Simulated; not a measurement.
**SiTe2: the cell at several levels of theory**

How does the equilibrium cell of SiTe2 in the CdI2-type structure depend on the functional? It is relaxed with PBE-D3(BJ) and r2SCAN+rVV10. This is a trial cell built on a prototype, not taken from a measured structure, and it needn't be the compound's ground state.

Code: an electronic-structure code. PAW datasets, plane waves, zero pressure. The structure was generated, not taken from experiment, and needn't be the ground state; spin polarisation is off.

## 1. The system as given

It is trigonal, P-3m1 (No. 164); conventional cell a = 3.756 Å, c = 6.085 Å, 24.78 Å³ an atom. Si has 6 Te at 2.65 Å; Te has 3 Si at 2.65 Å.

The structure in full:

```cif
data_structure
_symmetry_space_group_name_H-M 'P-3m1'
_symmetry_Int_Tables_number 164
_cell_length_a 3.7560
_cell_length_b 3.7560
_cell_length_c 6.0854
_cell_angle_alpha 90.000
_cell_angle_beta 90.000
_cell_angle_gamma 120.000
_cell_volume 74.35
loop_
_atom_site_label
_atom_site_type_symbol
_atom_site_symmetry_multiplicity
_atom_site_Wyckoff_symbol
_atom_site_fract_x
_atom_site_fract_y
_atom_site_fract_z
_atom_site_occupancy
Si1 Si 1 a 0.00000 0.00000 0.00000 1
Te1 Te 2 d 0.33333 0.66667 0.25080 1
```

## 2. Relaxation with PBE-D3(BJ)

input.yaml reads:

```yaml
crystal:
  lattice:
    - [3.7559568, 0.0, 0.0]
    - [-1.8779784, 3.2527540043, 0.0]
    - [0.0, 0.0, 6.08537616]
  atoms:
    - { symbol: Si, position: [0.0, 0.0, 0.0] }
    - { symbol: Te, position: [0.3333333333, 0.6666666667, 0.2507960132] }
    - { symbol: Te, position: [0.6666666667, 0.3333333333, 0.7492039868] }
kpoints:
  mp_grid: { grid: [12, 12, 4] }
hamiltonian:
  xc: pbe
  dispersion: d3bj
scf:
  occupations: { method: fermi_dirac, width: 0.02 }
relax:
  f_tol: 0.005
  cell: {}
```

Launch:

```console
> dft run input.yaml --threads 2 --pin off --max-ram 2211MiB --backend cpu --events-out ev --progress --plain --runs-dir out
```

The log of the run:

```text
Warning: RAYON_NUM_THREADS=2 ignored (pool sized by the plan → 2); use --threads N
Engine: dft, aarch64-unknown-linux-gnu
Pseudopotentials: kind: paw
Pseudopotential: Si, paw, valence charge 4, recommended cutoff 420 eV (normal), Si.paw
Pseudopotential: Te, paw, valence charge 16, recommended cutoff 420 eV (normal), Te.paw
Functional definition: PBE
  parameter kappa = 0.804
  parameter beta = 0.06672455060314922
  exchange = pbe_x(kappa = kappa, mu = beta*pi^2/3)
  correlation = pbe_c(beta = beta)
Crystal: 3 atoms, lattice volume = 74.346 Å³
Basis set: ecut = 420 eV, 1437 PW (Γ), exchange–correlation on 54×54×90 points (8 copies of the dense FFT grid, shifted against one another)
Bands: 22, of which v1, the nominal top of the filled ones, is band 18 counted from 1 (17 counted from 0)
Symmetry: 12 space group operations
Space group: P-3m1 (ITA 164), of the structure as read, at distance tolerance 4.2e-5 Å
k-points: 69 of 576
Non-local potential: Si, projectors of the file, l = 0: 2, l = 1: 2, l = 2: 2
Non-local potential: Te, projectors of the file, l = 0: 2, l = 1: 2, l = 2: 2, l = 3: 2
PAW form: soft (Blöchl's): semilocal exchange-correlation on the pseudo side does not see the compensation charge
PAW one-centre angular grid: Si, 110 points (default); XC on 64 Gauss nodes
PAW one-centre angular grid: Te, 590 points (default); XC on 64 Gauss nodes
Initial density: superposition of atomic densities (neutral atoms: chi_scale 0, normalization atom), corrected by the library's trained network
Initial wavefunctions: pseudopotential atomic-orbital guess
Functional: x = pbe(κ = 0.804, μ = 0.2195149727645171), c = pbe(β = 0.06672455060314922)
SCF iter   1: F=—  HF=-14596.723985 eV  |F-HF|=—  |Δ(HF+E_count)|=         —  Δρ=1.80e-3  dr2=3.78e-3  ethr=1.77e-3  ⟨swp⟩=7.0  Hψ=7899  notcnv=0
preconditioner: auto → Resta (q_TF=auto, 2.418 Å⁻¹)  ε∞=4.8  [insulator: Δε(μ)=0.048 eV  Ē_g=8.860 eV  σ=0.020 eV  W_gap=0.52  n_scr=22 (ndim 8)  ℏωp=17.2 eV  f_vac=0.008  D(μ)=1.16/eV (n_scr^D=2)  ε∞_Penn≈4.8]
SCF iter   2: F=—  HF=-14596.723110 eV  |F-HF|=—  |Δ(HF+E_count)|=   8.74e-4  Δρ=9.39e-4  dr2=5.90e-4  ethr=1.05e-5  ⟨swp⟩=2.1  Hψ=3583  notcnv=0
preconditioner: auto → Kerker (q_TF=auto, 2.418 Å⁻¹)  [metal: Δε(μ)=0.040 eV  Ē_g=8.857 eV  σ=0.020 eV  W_gap=0.45  n_scr=22 (ndim 8)  ℏωp=17.2 eV  f_vac=0.007  D(μ)=1.20/eV (n_scr^D=2)]
SCF iter   3: F=—  HF=-14596.723309 eV  |F-HF|=—  |Δ(HF+E_count)|=   1.99e-4  Δρ=4.79e-4  dr2=1.90e-4  ethr=1.64e-6  ⟨swp⟩=2.7  Hψ=2713  notcnv=0
SCF iter   4: F=—  HF=-14596.723391 eV  |F-HF|=—  |Δ(HF+E_count)|=   8.19e-5  Δρ=1.04e-4  dr2=1.96e-5  ethr=5.27e-7  ⟨swp⟩=2.0  Hψ=2109  notcnv=0
SCF iter   5: F=—  HF=-14596.723384 eV  |F-HF|=—  |Δ(HF+E_count)|=   6.91e-6  Δρ=3.51e-5  dr2=1.50e-6  ethr=5.45e-8  ⟨swp⟩=2.1  Hψ=1992  notcnv=0
SCF iter   6: F=-14596.723384 eV  HF=-14596.723384 eV  |F-HF|=6.18e-10  |Δ(HF+E_count)|=   1.90e-8  Δρ=6.28e-6  dr2=3.60e-8  ethr=2.78e-10  ⟨swp⟩=4.0  Hψ=6537  notcnv=0
SCF 1 converged in 6 iterations: F = -14596.723384 eV  dr2 = 3.60e-8
relax step   1: F+E_penalty+E_count = -14596.72338385 eV  Δ(F+E_penalty+E_count) = +0.000e0 eV  max|allowed force component| = 8.314e-1 eV/Å  Δτ_max = 0.0000 Å  P = +4.531 GPa  Ω = 74.346 Å³  (6 SCF iters, dr2 threshold 1.00e-7 eV, accepted)
Crystal: 3 atoms, lattice volume = 75.929 Å³
Basis set: ecut = 420 eV, 1521 PW (Γ), exchange–correlation on 54×54×90 points (8 copies of the dense FFT grid, shifted against one another)
Initial density: handed on by an earlier stage of this run
Initial wavefunctions: those handed on with the density
iter 1 solved again at ethr=1.36e-4 eV; its pass at ethr=3.10e-3 eV (dr2=4.89e-2 eV) is discarded
SCF iter   1: F=—  HF=-14596.693753 eV  |F-HF|=—  |Δ(HF+E_count)|=         —  Δρ=8.46e-3  dr2=4.88e-2  ethr=1.36e-4  ⟨swp⟩=1.3  Hψ=10358  notcnv=0
preconditioner: auto → Resta (q_TF=auto, 2.409 Å⁻¹)  ε∞=5.1  [insulator: Δε(μ)=0.085 eV  Ē_g=8.388 eV  σ=0.020 eV  W_gap=0.67  n_scr=22 (ndim 8)  ℏωp=17.0 eV  f_vac=0.000  D(μ)=1.29/eV (n_scr^D=2)  ε∞_Penn≈5.1]
SCF iter   2: F=—  HF=-14596.688673 eV  |F-HF|=—  |Δ(HF+E_count)|=   5.08e-3  Δρ=4.96e-3  dr2=1.70e-2  ethr=1.36e-4  ⟨swp⟩=2.0  Hψ=1769  notcnv=0
SCF iter   3: F=—  HF=-14596.687125 eV  |F-HF|=—  |Δ(HF+E_count)|=   1.55e-3  Δρ=5.94e-4  dr2=3.12e-4  ethr=4.72e-5  ⟨swp⟩=2.2  Hψ=2311  notcnv=0
SCF iter   4: F=—  HF=-14596.687243 eV  |F-HF|=—  |Δ(HF+E_count)|=   1.18e-4  Δρ=1.89e-4  dr2=2.84e-5  ethr=8.68e-7  ⟨swp⟩=2.2  Hψ=2003  notcnv=0
SCF iter   5: F=—  HF=-14596.687264 eV  |F-HF|=—  |Δ(HF+E_count)|=   2.06e-5  Δρ=3.91e-5  dr2=1.22e-6  ethr=7.89e-8  ⟨swp⟩=2.0  Hψ=2061  notcnv=0
SCF iter   6: F=-14596.687264 eV  HF=-14596.687264 eV  |F-HF|=1.60e-8  |Δ(HF+E_count)|=   6.98e-7  Δρ=1.49e-5  dr2=2.05e-7  ethr=8.33e-10  ⟨swp⟩=5.0  Hψ=5241  notcnv=0
SCF 2 converged in 6 iterations: F = -14596.687264 eV  dr2 = 2.05e-7
relax step   2: F+E_penalty+E_count = -14596.68726442 eV  Δ(F+E_penalty+E_count) = +3.612e-2 eV  max|allowed force component| = 8.746e-1 eV/Å  Δτ_max = 0.1933 Å  P = -1.842 GPa  Ω = 75.929 Å³  energy of the carried Pulay correction = -2.953e-4 eV  (6 SCF iters, dr2 threshold 3.00e-7 eV, rejected (line search))
Crystal: 3 atoms, lattice volume = 78.000 Å³
iter 1 solved again at ethr=4.04e-5 eV; its pass at ethr=3.10e-3 eV (dr2=1.45e-2 eV) is discarded
SCF iter   1: F=—  HF=-14596.817671 eV  |F-HF|=—  |Δ(HF+E_count)|=         —  Δρ=4.96e-3  dr2=1.52e-2  ethr=4.04e-5  ⟨swp⟩=2.0  Hψ=10301  notcnv=0
preconditioner: auto → Kerker (q_TF=auto, 2.398 Å⁻¹)  [metal: Δε(μ)=0.031 eV  Ē_g=8.520 eV  σ=0.020 eV  W_gap=0.34  n_scr=22 (ndim 8)  ℏωp=16.8 eV  f_vac=0.005  D(μ)=1.02/eV (n_scr^D=2)]
SCF iter   2: F=—  HF=-14596.815995 eV  |F-HF|=—  |Δ(HF+E_count)|=   1.68e-3  Δρ=3.02e-3  dr2=6.17e-3  ethr=4.04e-5  ⟨swp⟩=2.0  Hψ=1712  notcnv=0
SCF iter   3: F=—  HF=-14596.814940 eV  |F-HF|=—  |Δ(HF+E_count)|=   1.06e-3  Δρ=4.04e-4  dr2=1.72e-4  ethr=1.71e-5  ⟨swp⟩=2.0  Hψ=2138  notcnv=0
SCF iter   4: F=—  HF=-14596.814962 eV  |F-HF|=—  |Δ(HF+E_count)|=   2.26e-5  Δρ=1.87e-4  dr2=3.13e-5  ethr=4.77e-7  ⟨swp⟩=3.0  Hψ=2972  notcnv=0
SCF iter   5: F=—  HF=-14596.814970 eV  |F-HF|=—  |Δ(HF+E_count)|=   7.48e-6  Δρ=3.83e-5  dr2=2.81e-6  ethr=8.69e-8  ⟨swp⟩=2.0  Hψ=1986  notcnv=0
SCF iter   6: F=—  HF=-14596.814973 eV  |F-HF|=—  |Δ(HF+E_count)|=   2.85e-6  Δρ=8.71e-6  dr2=1.96e-7  ethr=7.81e-9  ⟨swp⟩=2.0  Hψ=2067  notcnv=0
SCF iter   7: F=—  HF=-14596.814973 eV  |F-HF|=—  |Δ(HF+E_count)|=   8.61e-9  Δρ=3.18e-6  dr2=2.33e-8  ethr=5.44e-10  ⟨swp⟩=2.0  Hψ=1882  notcnv=0
SCF iter   8: F=—  HF=-14596.814973 eV  |F-HF|=—  |Δ(HF+E_count)|=   1.21e-9  Δρ=1.31e-6  dr2=2.02e-9  ethr=6.48e-11  ⟨swp⟩=2.4  Hψ=2256  notcnv=0
SCF iter   9: F=—  HF=-14596.814973 eV  |F-HF|=—  |Δ(HF+E_count)|=   1.54e-9  Δρ=5.56e-7  dr2=2.89e-10  ethr=5.62e-12  ⟨swp⟩=2.0  Hψ=2553  notcnv=0
SCF iter  10: F=-14596.814973 eV  HF=-14596.814973 eV  |F-HF|=1.64e-11  |Δ(HF+E_count)|=  3.97e-10  Δρ=1.51e-7  dr2=2.07e-11  ethr=1.00e-12  ⟨swp⟩=5.1  Hψ=7944  notcnv=0
SCF 3 converged in 10 iterations: F = -14596.814973 eV  dr2 = 2.07e-11
relax step   3: F+E_penalty+E_count = -14596.81497260 eV  Δ(F+E_penalty+E_count) = -9.159e-2 eV  max|allowed force component| = 2.726e-2 eV/Å  Δτ_max = 0.0576 Å  P = -0.721 GPa  Ω = 78.000 Å³  energy of the carried Pulay correction = -6.723e-4 eV  (10 SCF iters, accepted)
[... from here on, the SCF cycles and remarks between the steps are left out ...]
relax step   4: F+E_penalty+E_count = -14596.81806214 eV  Δ(F+E_penalty+E_count) = -3.090e-3 eV  max|allowed force component| = 7.367e-2 eV/Å  Δτ_max = 0.0097 Å  P = -0.002 GPa  Ω = 76.822 Å³  energy of the carried Pulay correction = -4.591e-4 eV  (5 SCF iters, dr2 threshold 3.00e-7 eV, accepted)
relax step   5: F+E_penalty+E_count = -14596.82004558 eV  Δ(F+E_penalty+E_count) = -1.983e-3 eV  max|allowed force component| = 1.764e-2 eV/Å  Δτ_max = 0.0179 Å  P = +0.185 GPa  Ω = 77.167 Å³  energy of the carried Pulay correction = -5.218e-4 eV  (5 SCF iters, dr2 threshold 3.00e-7 eV, accepted)
relax step   6: F+E_penalty+E_count = -14596.82216726 eV  Δ(F+E_penalty+E_count) = -2.122e-3 eV  max|allowed force component| = 3.238e-2 eV/Å  Δτ_max = 0.0171 Å  P = +0.171 GPa  Ω = 77.751 Å³  energy of the carried Pulay correction = -6.275e-4 eV  (5 SCF iters, dr2 threshold 3.00e-7 eV, accepted)
relax step   7: F+E_penalty+E_count = -14596.82139200 eV  Δ(F+E_penalty+E_count) = +7.753e-4 eV  max|allowed force component| = 2.168e-2 eV/Å  Δτ_max = 0.0290 Å  P = +0.133 GPa  Ω = 78.841 Å³  energy of the carried Pulay correction = -8.224e-4 eV  (5 SCF iters, dr2 threshold 3.00e-7 eV, rejected (line search))
relax step   8: F+E_penalty+E_count = -14596.82288480 eV  Δ(F+E_penalty+E_count) = -7.175e-4 eV  max|allowed force component| = 6.642e-3 eV/Å  Δτ_max = 0.0092 Å  P = -0.032 GPa  Ω = 78.312 Å³  energy of the carried Pulay correction = -7.282e-4 eV  (9 SCF iters, accepted)
relax step   9: F+E_penalty+E_count = -14596.82300621 eV  Δ(F+E_penalty+E_count) = -1.214e-4 eV  max|allowed force component| = 1.350e-2 eV/Å  Δτ_max = 0.0084 Å  P = -0.024 GPa  Ω = 78.602 Å³  energy of the carried Pulay correction = -7.800e-4 eV  (5 SCF iters, dr2 threshold 2.55e-8 eV, accepted)
relax step  10: F+E_penalty+E_count = -14596.82305755 eV  Δ(F+E_penalty+E_count) = -5.134e-5 eV  max|allowed force component| = 3.028e-3 eV/Å  Δτ_max = 0.0007 Å  P = +0.000 GPa  Ω = 78.550 Å³  energy of the carried Pulay correction = -7.706e-4 eV  (4 SCF iters, dr2 threshold 3.45e-8 eV, accepted)
Initial wavefunctions: pseudopotential atomic-orbital guess (no wavefunctions were taken with the density)
iter 1 solved again at ethr=3.37e-7 eV; its pass at ethr=3.10e-3 eV (dr2=1.21e-4 eV) is discarded
SCF iter   1: F=—  HF=-14596.823224 eV  |F-HF|=—  |Δ(HF+E_count)|=         —  Δρ=2.82e-4  dr2=1.62e-6  ethr=3.37e-7  ⟨swp⟩=3.0  Hψ=11711  notcnv=0
preconditioner: auto → Kerker (q_TF=auto, 2.396 Å⁻¹)  [metal: Δε(μ)=0.019 eV  Ē_g=8.570 eV  σ=0.020 eV  W_gap=0.23  n_scr=22 (ndim 8)  ℏωp=16.8 eV  f_vac=0.007  D(μ)=1.60/eV (n_scr^D=2)]
SCF iter   2: F=—  HF=-14596.823742 eV  |F-HF|=—  |Δ(HF+E_count)|=   5.18e-4  Δρ=1.43e-4  dr2=4.08e-7  ethr=4.50e-9  ⟨swp⟩=2.8  Hψ=2727  notcnv=0
SCF iter   3: F=—  HF=-14596.823914 eV  |F-HF|=—  |Δ(HF+E_count)|=   1.72e-4  Δρ=1.35e-5  dr2=9.11e-9  ethr=1.13e-9  ⟨swp⟩=2.0  Hψ=2081  notcnv=0
SCF iter   4: F=—  HF=-14596.823915 eV  |F-HF|=—  |Δ(HF+E_count)|=   1.44e-6  Δρ=1.26e-6  dr2=1.55e-9  ethr=2.53e-11  ⟨swp⟩=2.0  Hψ=2066  notcnv=0
SCF iter   5: F=—  HF=-14596.823915 eV  |F-HF|=—  |Δ(HF+E_count)|=   6.35e-9  Δρ=2.77e-7  dr2=2.51e-10  ethr=4.30e-12  ⟨swp⟩=2.0  Hψ=1817  notcnv=0
SCF iter   6: F=-14596.823915 eV  HF=-14596.823915 eV  |F-HF|=7.28e-12  |Δ(HF+E_count)|=  2.36e-11  Δρ=6.65e-8  dr2=7.09e-12  ethr=1.00e-12  ⟨swp⟩=5.0  Hψ=7421  notcnv=0
SCF 11 converged in 6 iterations: F = -14596.823915 eV  dr2 = 7.09e-12
relax step  11: F+E_penalty+E_count = -14596.82391504 eV  Δ(F+E_penalty+E_count) = -8.575e-4 eV  max|allowed force component| = 2.972e-3 eV/Å  Δτ_max = 0.0000 Å  P = +0.004 GPa  Ω = 78.550 Å³  stress off target by 3.51e-2 GPa  SCF on the basis re-selected at this cell (its energy is not comparable with the rows above)  (6 SCF iters)
basis re-selected at this cell: Δ(F+E_penalty+E_count) = -8.575e-4 eV, ΔP = +0.004 GPa vs the last step (what re-selecting the basis moved, of the pressure what is left beyond the Pulay correction that the steps carried, after the strain that the cell walked since its last selection, with what the two solves' SCF thresholds leave and, on support functions, any second-order correction that the steps lacked; it is no measure of the basis error at this ecutwfc). This SCF's stress stands 3.51e-2 GPa from its target on what of the cell is left free (relax.cell.stress_tol is 5.00e-2 GPa) and its largest allowed force component is 2.97e-3 eV/Å (relax.f_tol is 5.00e-3 eV/Å): within both
SCF converged after 6 iterations
Free energy (F): -14596.823915 eV
Harris-Foulkes:  -14596.823915 eV  (|F-HF|=7.28e-12)
Internal energy: -14596.821809 eV  (E = F + TS)
E sigma→0 (E₀):  -14596.822862 eV
Entropy (-TS):   -0.002106 eV (-0.702 meV/atom)
Fermi energy:    9.492052 eV
--- Per-component energies (eV) ---
  E_band       = -479.684412
  E_kinetic    = 403.044432
  E_local      = -2472.684397  (includes V_loc(G=0)·N_el)
  E_nonlocal   = -595.675365
  E_hartree    = 1601.947942
  E_xc         = -304.549195
  E_vxc        = -256.140244  (∫ρ·V_xc dr)
  E_paw        = -9837.071770  (= ΣΔE_a)
  E_vpaw       = -762.124435  (= ΣTr[D̂ρ^β])
  E_aug_tail   = -0.000387  (compensation charges beyond the density's cutoff)
  E_ewald      = -3390.514772
  E_disp       = -1.318297  (pairwise vdW)
  E_smearing   = -0.002106  (= −TS)
  E_closure    = 0.000000  (closes the sum)
  Σ components = -14596.823915   (vs F -14596.823915, Δ=0.00e0)
--- Forces (eV/Å), atoms counted from 1 ---
  atom   1  Si    -0.00000000    -0.00000000     0.00000000
  atom   2  Te     0.00000000     0.00000000     0.00297189
  atom   3  Te    -0.00000000     0.00000000    -0.00297189
  max |Σ_I F_I| component: 1.45e-18 eV/Å
--- Stress (GPa, compression-positive) ---
       -0.011457      -0.000000       0.000000
        0.000000      -0.011457       0.000000
        0.000000       0.000000       0.035094
  P = ⅓ Tr σ = 0.0041 GPa (0.041 kbar)
--- Relaxed structure (10 steps of the walk, 8 accepted, 1 SCFs on fresh bases) ---
  F+E_penalty+E_count = -14596.82391504 eV   max|allowed force component| = 2.972e-3 eV/Å   (the final SCF, on the basis selected at the relaxed cell)
  cell:  # Å, volume = 78.5496 Å³
    - [3.742498885715055, 6.193134268920182e-33, 2.916270050784712e-17]
    - [-1.8712494428575275, 3.241099108664192, -1.458135025392356e-17]
    - [4.72492128855513e-17, -5.992572475297202e-33, 6.475746337410373]
  atoms:
    - { symbol: Si, position: [-2.7337419991437875e-34, -2.4339476051959694e-34, 1.9004286455118187e-19] }
    - { symbol: Te, position: [0.33333333333333337, 0.6666666666666667, 0.25331083357534195] }
    - { symbol: Te, position: [0.6666666666666667, 0.33333333333333337, 0.7466891664246581] }
```

It took 34 s on 2 threads of Arm Neoverse V1, shared host; peak memory 0.41 GiB.

Step by step:

```csv
step,energy change (meV/atom),largest force (eV/Å),pressure (GPa),volume (Å³/atom)
1,0.0,0.8314,4.53,24.782
2*,12.0,0.8746,-1.84,25.310
3,-30.5,0.0273,-0.72,26.000
4,-31.6,0.0737,0.00,25.607
5,-32.2,0.0176,0.19,25.722
6,-32.9,0.0324,0.17,25.917
7*,-32.7,0.0217,0.13,26.280
8,-33.2,0.0066,-0.03,26.104
9,-33.2,0.0135,-0.02,26.201
10,-33.2,0.0030,0.00,26.183
11,-33.5,0.0030,0.00,26.183
```

A star marks a trial step that the optimiser took back.

Step 11 solves the same cell on a plane-wave basis chosen anew, so the energy can jump there without a move.

The table lists every geometry solved, with passes on a fresh basis, whose energies don't compare exactly with the rows above.

```
                       before   after   change
                a (Å)   3.756   3.742  -0.36 %
                c (Å)   6.085   6.476  +6.41 %
     volume (Å³/atom)  24.782  26.183  +5.65 %
shortest distance (Å)   2.652   2.713  +2.31 %
          space group   P-3m1   P-3m1     same
```

(Part 1 of 2 ends here.)
